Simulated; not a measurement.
# Co3Cl2: a trial structure relaxed

Where does Co3Cl2 go from the start given, anti-A-type sesquioxide type (P-3m1, No. 164)?

Method: DFT PBE, scalar-relativistic, plane waves, PAW.

1 further run of the same task is left out (it didn't finish).

### 1 The system as given

It takes space group P-3m1 (No. 164, trigonal). The conventional cell has a = 3.902 Å, b = 3.902 Å, c = 6.071 Å, α = 90.00°, β = 90.00°, γ = 120.00°. Around Co (site symmetry -3m) lie 6 Cl at 2.70 Å. Co (site symmetry 3m) has 4 Cl at 2.35 to 2.43 Å as nearest neighbours. Around Cl (site symmetry 3m) lie 7 Co at 2.35 to 2.70 Å.

Coordinates:

```
CELL_PARAMETERS angstrom
3.90232 0.00000 0.00000
-1.95116 3.37951 0.00000
0.00000 0.00000 6.07138
ATOMIC_POSITIONS crystal
Co 0.00000 0.00000 0.00000
Co 0.33333 0.66667 0.64500
Co 0.66667 0.33333 0.35500
Cl 0.33333 0.66667 0.24500
Cl 0.66667 0.33333 0.75500
```

### 2 A first look at the start

File input.yaml:

```yaml
crystal:
  lattice:
    - [3.9023234866, 0.0, 0.0]
    - [-1.9511617433, 3.3795112732, 0.0]
    - [0.0, 0.0, 6.0713814652]
  atoms:
    - { symbol: Co, position: [0.0, 0.0, 0.0], spin: 3.0 }
    - { symbol: Co, position: [0.3333333333, 0.6666666667, 0.645], spin: 3.0 }
    - { symbol: Co, position: [0.6666666667, 0.3333333333, 0.355], spin: 3.0 }
    - { symbol: Cl, position: [0.3333333333, 0.6666666667, 0.245] }
    - { symbol: Cl, position: [0.6666666667, 0.3333333333, 0.755] }
basis:
  ecutwfc: 420
kpoints:
  mp_grid: { grid: [6, 6, 4] }
hamiltonian:
  xc: pbe
scf:
  occupations: { method: gaussian, width: 0.1 }
  lower_state_search: "off"
output:
  forces: true
  stress: true
  eigenvalues: true
  populations: true
magnetization:
  spin_polarized: true
```

Started as:

```sh
dft run input.yaml --threads 1 --pin off --max-ram 2560MiB --backend cpu --events-out ev --progress --plain --runs-dir out
```

Output:

```text
Warning: RAYON_NUM_THREADS=1 ignored (pool sized by the plan → 1); use --threads N
Engine: dft, aarch64-unknown-linux-gnu
Pseudopotentials: kind: paw
Pseudopotential: Co, paw, valence charge 17, recommended cutoff 420 eV (normal), Co.paw
Pseudopotential: Cl, paw, valence charge 7, recommended cutoff 420 eV (normal), Cl.paw
Functional definition: PBE
  parameter kappa = 0.804
  parameter beta = 0.06672455060314922
  exchange = pbe_x(kappa = kappa, mu = beta*pi^2/3)
  correlation = pbe_c(beta = beta)
Crystal: 5 atoms, lattice volume = 80.069 Å³
Basis set: ecut = 420 eV, 1545 PW (Γ), exchange–correlation on 54×54×90 points (8 copies of the dense FFT grid, shifted against one another)
Bands: 45, of which v1, the nominal top of the filled ones, is band 33 counted from 1 (32 counted from 0)
Symmetry: 12 space group operations
Space group: P-3m1 (ITA 164), of the structure as read, at distance tolerance 4.3e-5 Å
Magnetic group: BNS 164.85 (UNI 1315), of the structure as read, at distance tolerance 4.3e-5 Å
k-points: 24 of 144
Non-local potential: Co, projectors of the file, l = 0: 3, l = 1: 2, l = 2: 3, l = 3: 1
Non-local potential: Cl, projectors of the file, l = 0: 2, l = 1: 2, l = 2: 2
PAW form: soft (Blöchl's): semilocal exchange-correlation on the pseudo side does not see the compensation charge
PAW one-centre angular grid: Co, 590 points (default); XC on 64 Gauss nodes
PAW one-centre angular grid: Cl, 110 points (default); XC on 64 Gauss nodes
Initial density: superposition of atomic densities (chi_scale 0.1, normalization cell, long waves kept (reshape's long-wave potential 0.05 eV rms))
Starting moments: Σ|m| = 9 μB on 3 of 5 sites
Initial wavefunctions: pseudopotential atomic-orbital guess
Functional: x = pbe(κ = 0.804, μ = 0.2195149727645171), c = pbe(β = 0.06672455060314922)
SCF iter   1: F=—  HF=-17549.011673 eV  |F-HF|=—  |Δ(HF+E_count)|=         —  Δρ=3.77e-1 (↑6.63e-2 ↓3.77e-1)  dr2=1.23e2  dr2_m=2.29e1  M=2.992 μB ∫|m|=3.006 μB  β_m=0.30  ethr=3.10e-3  ⟨swp⟩=7.6  Hψ=8203  notcnv=0
preconditioner: auto → Kerker (q_TF=auto, 2.635 Å⁻¹)  [metal: Δε(μ)=0.003 eV  Ē_g=10.393 eV  σ=0.100 eV  W_gap=0.02  n_scr=22 (ndim 8)  ℏωp=26.6 eV  f_vac=0.004  D(μ)=7.55/eV (n_scr^D=96)]
spin=Collinear: Kerker preconditioning applied to the charge; magnetization (m = ρ↑ − ρ↓) channel mixes plain (no charge-response kernel on spin).
SCF iter   2: F=—  HF=-17535.093179 eV  |F-HF|=—  |Δ(HF+E_count)|=    1.39e1  Δρ=2.00e-1 (↑1.14e-1 ↓2.00e-1)  dr2=3.75e1  dr2_m=1.16e1  M=5.385 μB ∫|m|=5.895 μB  β_m=0.30  ethr=3.10e-3  ⟨swp⟩=3.1  Hψ=5426  notcnv=0  defer=227
Mixer restart at iter 2: flushing history
spin-set hold released at iteration 2 (the charge has settled, or the pull on large starting moments outlasts its swing): the magnetisation degrees of freedom join the quasi-Newton model from the next iteration; the mixer history was flushed
SCF iter   3: F=—  HF=-17539.432837 eV  |F-HF|=—  |Δ(HF+E_count)|=    4.34e0  Δρ=3.10e-1 (↑9.21e-2 ↓3.10e-1)  dr2=8.82e1  dr2_m=1.51e1  M=5.426 μB ∫|m|=5.863 μB  β_m=0.21  ethr=3.10e-3  ⟨swp⟩=3.0  Hψ=5445  notcnv=0  defer=133
SCF iter   4: F=—  HF=-17533.945350 eV  |F-HF|=—  |Δ(HF+E_count)|=    5.49e0  Δρ=1.09e-1 (↑6.78e-2 ↓1.09e-1)  dr2=8.32e0  dr2_m=4.10e0  M=5.250 μB ∫|m|=5.653 μB  β_m=0.24  ethr=3.10e-3  ⟨swp⟩=2.8  Hψ=4706  notcnv=0  defer=196
SCF iter   5: F=—  HF=-17534.108073 eV  |F-HF|=—  |Δ(HF+E_count)|=   1.63e-1  Δρ=1.45e-1 (↑7.07e-2 ↓1.45e-1)  dr2=2.05e1  dr2_m=4.99e0  M=5.325 μB ∫|m|=5.919 μB  β_m=0.40  ethr=3.10e-3  ⟨swp⟩=2.5  Hψ=3169  notcnv=0  defer=189
SCF iter   6: F=—  HF=-17534.185667 eV  |F-HF|=—  |Δ(HF+E_count)|=   7.76e-2  Δρ=1.86e-1 (↑2.73e-2 ↓1.86e-1)  dr2=3.29e1  dr2_m=6.49e0  M=5.307 μB ∫|m|=5.850 μB  β_m=0.54  ethr=3.10e-3  ⟨swp⟩=2.1  Hψ=3465  notcnv=0  defer=162
SCF iter   7: F=—  HF=-17533.879278 eV  |F-HF|=—  |Δ(HF+E_count)|=   3.06e-1  Δρ=9.45e-2 (↑1.82e-2 ↓9.45e-2)  dr2=8.67e0  dr2_m=1.57e0  M=5.308 μB ∫|m|=5.832 μB  β_m=0.52  ethr=3.10e-3  ⟨swp⟩=2.0  Hψ=2381  notcnv=0  defer=162
SCF iter   8: F=—  HF=-17533.694126 eV  |F-HF|=—  |Δ(HF+E_count)|=   1.85e-1  Δρ=3.34e-2 (↑3.20e-3 ↓3.34e-2)  dr2=9.67e-1  dr2_m=1.76e-1  M=5.287 μB ∫|m|=5.733 μB  β_m=0.66  ethr=3.10e-3  ⟨swp⟩=2.0  Hψ=2934  notcnv=0  defer=150
SCF iter   9: F=—  HF=-17533.698687 eV  |F-HF|=—  |Δ(HF+E_count)|=   4.56e-3  Δρ=3.36e-2 (↑1.51e-3 ↓3.36e-2)  dr2=1.09e0  dr2_m=1.93e-1  M=5.283 μB ∫|m|=5.737 μB  β_m=0.57  ethr=1.49e-3  ⟨swp⟩=2.0  Hψ=2411  notcnv=0  defer=154
SCF iter  10: F=—  HF=-17533.692977 eV  |F-HF|=—  |Δ(HF+E_count)|=   5.71e-3  Δρ=2.39e-2 (↑1.95e-3 ↓2.39e-2)  dr2=5.76e-1  dr2_m=8.95e-2  M=5.282 μB ∫|m|=5.732 μB  β_m=0.78  ethr=1.49e-3  ⟨swp⟩=1.0  Hψ=2258  notcnv=0  defer=154
SCF iter  11: F=—  HF=-17533.693279 eV  |F-HF|=—  |Δ(HF+E_count)|=   3.01e-4  Δρ=1.80e-2 (↑9.01e-4 ↓1.80e-2)  dr2=3.06e-1  dr2_m=5.40e-2  M=5.286 μB ∫|m|=5.729 μB  β_m=0.72  ethr=8.87e-4  ⟨swp⟩=1.9  Hψ=2254  notcnv=0  defer=157
SCF iter  12: F=—  HF=-17533.687974 eV  |F-HF|=—  |Δ(HF+E_count)|=   5.30e-3  Δρ=7.89e-3 (↑3.11e-4 ↓7.89e-3)  dr2=5.78e-2  dr2_m=1.09e-2  M=5.286 μB ∫|m|=5.728 μB  β_m=0.86  ethr=4.70e-4  ⟨swp⟩=1.1  Hψ=2403  notcnv=0  defer=152
SCF iter  13: F=—  HF=-17533.688178 eV  |F-HF|=—  |Δ(HF+E_count)|=   2.04e-4  Δρ=9.99e-4 (↑3.12e-4 ↓9.99e-4)  dr2=5.42e-4  dr2_m=1.72e-4  M=5.284 μB ∫|m|=5.722 μB  β_m=0.66  ethr=8.89e-5  ⟨swp⟩=1.0  Hψ=2003  notcnv=0  defer=152
SCF iter  14: F=—  HF=-17533.688354 eV  |F-HF|=—  |Δ(HF+E_count)|=   1.77e-4  Δρ=3.80e-4 (↑1.25e-4 ↓3.80e-4)  dr2=1.51e-4  dr2_m=1.96e-5  M=5.285 μB ∫|m|=5.722 μB  β_m=0.71  ethr=8.33e-7  ⟨swp⟩=2.1  Hψ=3274  notcnv=0  defer=152
SCF iter  15: F=—  HF=-17533.688372 eV  |F-HF|=—  |Δ(HF+E_count)|=   1.75e-5  Δρ=4.90e-4 (↑1.37e-4 ↓4.90e-4)  dr2=3.16e-4  dr2_m=2.79e-5  M=5.285 μB ∫|m|=5.724 μB  β_m=0.65  ethr=2.32e-7  ⟨swp⟩=2.0  Hψ=2586  notcnv=0  defer=152
SCF iter  16: F=—  HF=-17533.688371 eV  |F-HF|=—  |Δ(HF+E_count)|=   1.11e-6  Δρ=2.38e-4 (↑5.71e-5 ↓2.38e-4)  dr2=7.93e-5  dr2_m=6.35e-6  M=5.285 μB ∫|m|=5.723 μB  β_m=0.67  ethr=2.32e-7  ⟨swp⟩=1.0  Hψ=2003  notcnv=0  defer=152
SCF iter  17: F=—  HF=-17533.688390 eV  |F-HF|=—  |Δ(HF+E_count)|=   1.92e-5  Δρ=2.23e-4 (↑4.02e-5 ↓2.23e-4)  dr2=4.47e-5  dr2_m=7.99e-6  M=5.285 μB ∫|m|=5.723 μB  β_m=0.72  ethr=1.22e-7  ⟨swp⟩=1.0  Hψ=1993  notcnv=0  defer=152
SCF iter  18: F=—  HF=-17533.688389 eV  |F-HF|=—  |Δ(HF+E_count)|=   1.36e-6  Δρ=3.17e-5 (↑7.41e-6 ↓3.17e-5)  dr2=5.45e-7  dr2_m=2.42e-7  M=5.285 μB ∫|m|=5.722 μB  β_m=0.84  ethr=6.87e-8  ⟨swp⟩=1.0  Hψ=1982  notcnv=0  defer=152
SCF iter  19: F=—  HF=-17533.688389 eV  |F-HF|=—  |Δ(HF+E_count)|=   3.40e-7  Δρ=1.06e-4 (↑1.38e-5 ↓1.06e-4)  dr2=1.11e-5  dr2_m=1.61e-6  M=5.285 μB ∫|m|=5.722 μB  β_m=0.84  ethr=8.38e-10  ⟨swp⟩=2.0  Hψ=2565  notcnv=0  defer=152
SCF iter  20: F=—  HF=-17533.688389 eV  |F-HF|=—  |Δ(HF+E_count)|=   3.04e-7  Δρ=1.35e-5 (↑2.21e-6 ↓1.35e-5)  dr2=1.57e-7  dr2_m=2.62e-8  M=5.285 μB ∫|m|=5.722 μB  β_m=0.88  ethr=8.38e-10  ⟨swp⟩=2.0  Hψ=2560  notcnv=0  defer=152
iter 21 met the thresholds in force, and the SCF goes on: an eigenvalue changes by 0.81 meV, over its tolerance of 0.50 meV (output.eigenvalues, Limitations)
SCF iter  21: F=-17533.688389 eV  HF=-17533.688389 eV  |F-HF|=1.93e-8  |Δ(HF+E_count)|=   3.97e-9  Δρ=5.00e-6 (↑6.56e-7 ↓5.00e-6)  dr2=2.42e-8  dr2_m=4.70e-9  M=5.285 μB ∫|m|=5.722 μB  β_m=0.94  ethr=1.54e-10  ⟨swp⟩=9.7  Hψ=8123  notcnv=0
SCF iter  22: F=-17533.688389 eV  HF=-17533.688389 eV  |F-HF|=1.13e-7  |Δ(HF+E_count)|=   3.10e-9  Δρ=1.08e-5 (↑1.57e-6 ↓1.08e-5)  dr2=1.23e-7  dr2_m=1.59e-8  M=5.285 μB ∫|m|=5.722 μB  β_m=0.73  ethr=3.73e-11  ⟨swp⟩=1.1  Hψ=1987  notcnv=0  recentre
SCF iter  23: F=-17533.688389 eV  HF=-17533.688389 eV  |F-HF|=2.52e-9  |Δ(HF+E_count)|=   3.29e-9  Δρ=1.65e-6 (↑2.02e-7 ↓1.65e-6)  dr2=2.94e-9  dr2_m=4.51e-10  M=5.285 μB ∫|m|=5.722 μB  ethr=3.73e-11  ⟨swp⟩=1.9  Hψ=5145  notcnv=0
SCF 1 converged in 23 iterations: F = -17533.688389 eV  dr2 = 2.94e-9
SCF converged after 23 iterations
an eigenvalue changed by more than its tolerance at an iteration that met the thresholds in force, so the SCF went on 1 time: the last check found none over its tolerance
Magnetization: 5.2851 μB (35.1426 up, 29.8574 down)
Absolute magnetization: 5.7225 μB (∫|ρ↑−ρ↓|, with the PAW one-centre terms)
Spin contamination: 0.1129 ħ² per cell (⟨S²⟩ above its minimum at these occupations)
Per-site moments (μB) at R_I (Å): [(1.8856615982220029, 1.1136479993799673), (1.6670204948510838, 0.9693371815046034), (1.6670204948510834, 0.9693371815046034), (0.10361613545855662, 0.9693371815046034), (0.10361613545855662, 0.9693371815046034)]
Free energy (F): -17533.688389 eV
Harris-Foulkes:  -17533.688389 eV  (|F-HF|=2.52e-9)
Internal energy: -17533.665106 eV  (E = F + TS)
E sigma→0 (E₀):  -17533.676747 eV
Entropy (-TS):   -0.023283 eV (-4.657 meV/atom)
Fermi energy:    11.650477 eV
--- Per-component energies (eV) ---
  E_band       = -1049.765570
  E_kinetic    = 1669.157327
  E_local      = -11599.949785  (includes V_loc(G=0)·N_el)
  E_nonlocal   = 1469.258425
  E_hartree    = 4881.326514
  E_xc         = -678.872409
  E_vxc        = -843.305265  (∫ρ·V_xc dr)
  E_paw        = -5892.415501  (= ΣΔE_a)
  E_vpaw       = -1507.578831  (= ΣTr[D̂ρ^β])
  E_aug_tail   = 0.000479  (compensation charges beyond the density's cutoff)
  E_ewald      = -7382.170157
  E_smearing   = -0.023283  (= −TS)
  E_closure    = 0.000000  (closes the sum)
  Σ components = -17533.688389   (vs F -17533.688389, Δ=0.00e0)
--- Forces (eV/Å), atoms counted from 1 ---
  atom   1  Co     0.00000000    -0.00000000     0.00000000
  atom   2  Co    -0.00000000     0.00000000     0.07863224
  atom   3  Co     0.00000000    -0.00000000    -0.07863224
  atom   4  Cl     0.00000000    -0.00000000     0.09969478
  atom   5  Cl     0.00000000     0.00000000    -0.09969478
  max |Σ_I F_I| component: 1.39e-17 eV/Å
--- Stress (GPa, compression-positive) ---
       -6.126037      -0.000000      -0.000000
       -0.000000      -6.126037       0.000000
       -0.000000      -0.000000      -9.027787
  P = ⅓ Tr σ = -7.0933 GPa (-70.933 kbar)
--- Band table (eV; the first three rows and the last of 48) ---
  k-point 0 ↑: bands = ["-84.0531", "-83.9384", "-83.9341", "-47.4416", "-47.3744", "-47.3744", "-47.2946", "-47.2803", "-47.2803", "-47.2764", "-47.2658", "-47.2658", "-7.1104", "-6.5879", "3.2660", "4.7043", "4.7043", "4.9822", "4.9822", "5.4460", "8.6525", "8.6525", "9.2175", "9.2175", "9.4223", "9.6854", "9.8142", "9.8142", "9.8738", "9.8738", "10.2097", "10.5861", "10.6864", "10.6864", "11.0437", "11.0437", "12.3311", "15.9565", "16.3829", "16.3829", "17.5688", "17.5688", "18.7037", "20.3990", "20.3990"]
  k-point 1 ↑: bands = ["-84.0532", "-83.9384", "-83.9342", "-47.4416", "-47.3744", "-47.3744", "-47.2945", "-47.2803", "-47.2803", "-47.2765", "-47.2659", "-47.2659", "-7.0383", "-6.6692", "3.4755", "4.6888", "4.6888", "4.9946", "4.9946", "5.0078", "8.7598", "8.7598", "9.1233", "9.1233", "9.5094", "9.5396", "9.5396", "9.8984", "10.1225", "10.1225", "10.2724", "10.7737", "10.7737", "10.9811", "11.0361", "11.0361", "12.2423", "15.5830", "15.9543", "15.9543", "17.5812", "17.6600", "17.6600", "20.5538", "20.5538"]
  k-point 2 ↑: bands = ["-84.0533", "-83.9385", "-83.9342", "-47.4416", "-47.3744", "-47.3744", "-47.2943", "-47.2802", "-47.2802", "-47.2767", "-47.2659", "-47.2659", "-6.8596", "-6.8572", "3.8749", "4.4156", "4.6745", "4.6745", "5.0058", "5.0058", "8.9765", "8.9765", "8.9914", "8.9914", "9.3168", "9.3168", "9.6982", "9.7300", "10.2530", "10.2530", "10.6049", "10.8600", "10.8600", "11.0290", "11.0290", "11.7243", "11.8429", "15.1946", "15.6287", "15.6287", "16.7340", "17.6301", "17.6301", "21.5982", "21.5991"]
  k-point 23 ↓: bands = ["-81.9857", "-81.9857", "-81.8553", "-45.3880", "-45.3880", "-45.3786", "-45.3607", "-45.3607", "-45.3572", "-45.2595", "-45.2400", "-45.2400", "-6.4130", "-6.4130", "3.6602", "3.6602", "3.9961", "4.3508", "5.3424", "5.3424", "9.8642", "10.3265", "10.4148", "10.4148", "10.4737", "11.1642", "11.3735", "11.3735", "11.4356", "11.4356", "11.8262", "11.8262", "12.2978", "12.2978", "12.3274", "14.3772", "14.7445", "14.7445", "16.2491", "16.4869", "16.4869", "18.3781", "19.3004", "20.3185", "20.3185"]
--- Löwdin populations: 5 sites ---
  site symbol       q [e]    m [muB]
     0     Co     16.5629     1.8397
     1     Co     16.5623     1.6558
     2     Co     16.5623     1.6558
     3     Cl      7.2253     0.1789
     4     Cl      7.2253     0.1789
  spilling = 0.013261 (of n_electrons = 65.000000)
```

It took 40 s on 1 thread of Arm Neoverse N1, shared host; peak memory 0.41 GiB.

Site by site:

| atom | moment in the atom's sphere (μB) | Löwdin electrons |
| --- | --- | --- |
| Co1 | 1.89 | 16.56 |
| Co2 | 1.67 | 16.56 |
| Co3 | 1.67 | 16.56 |
| Cl4 | 0.10 | 7.23 |
| Cl5 | 0.10 | 7.23 |

The Löwdin counts miss 0.86 of the 65 electrons, which the atomic orbitals do not span, so they are no charges.

Read-out: pressure -7.1 GPa, largest force 0.10 eV/Å, gap on this mesh none (metal). Stress or forces are large, so a loose relaxation on a coarse mesh comes first.

(Continued in part 2 of 3.)
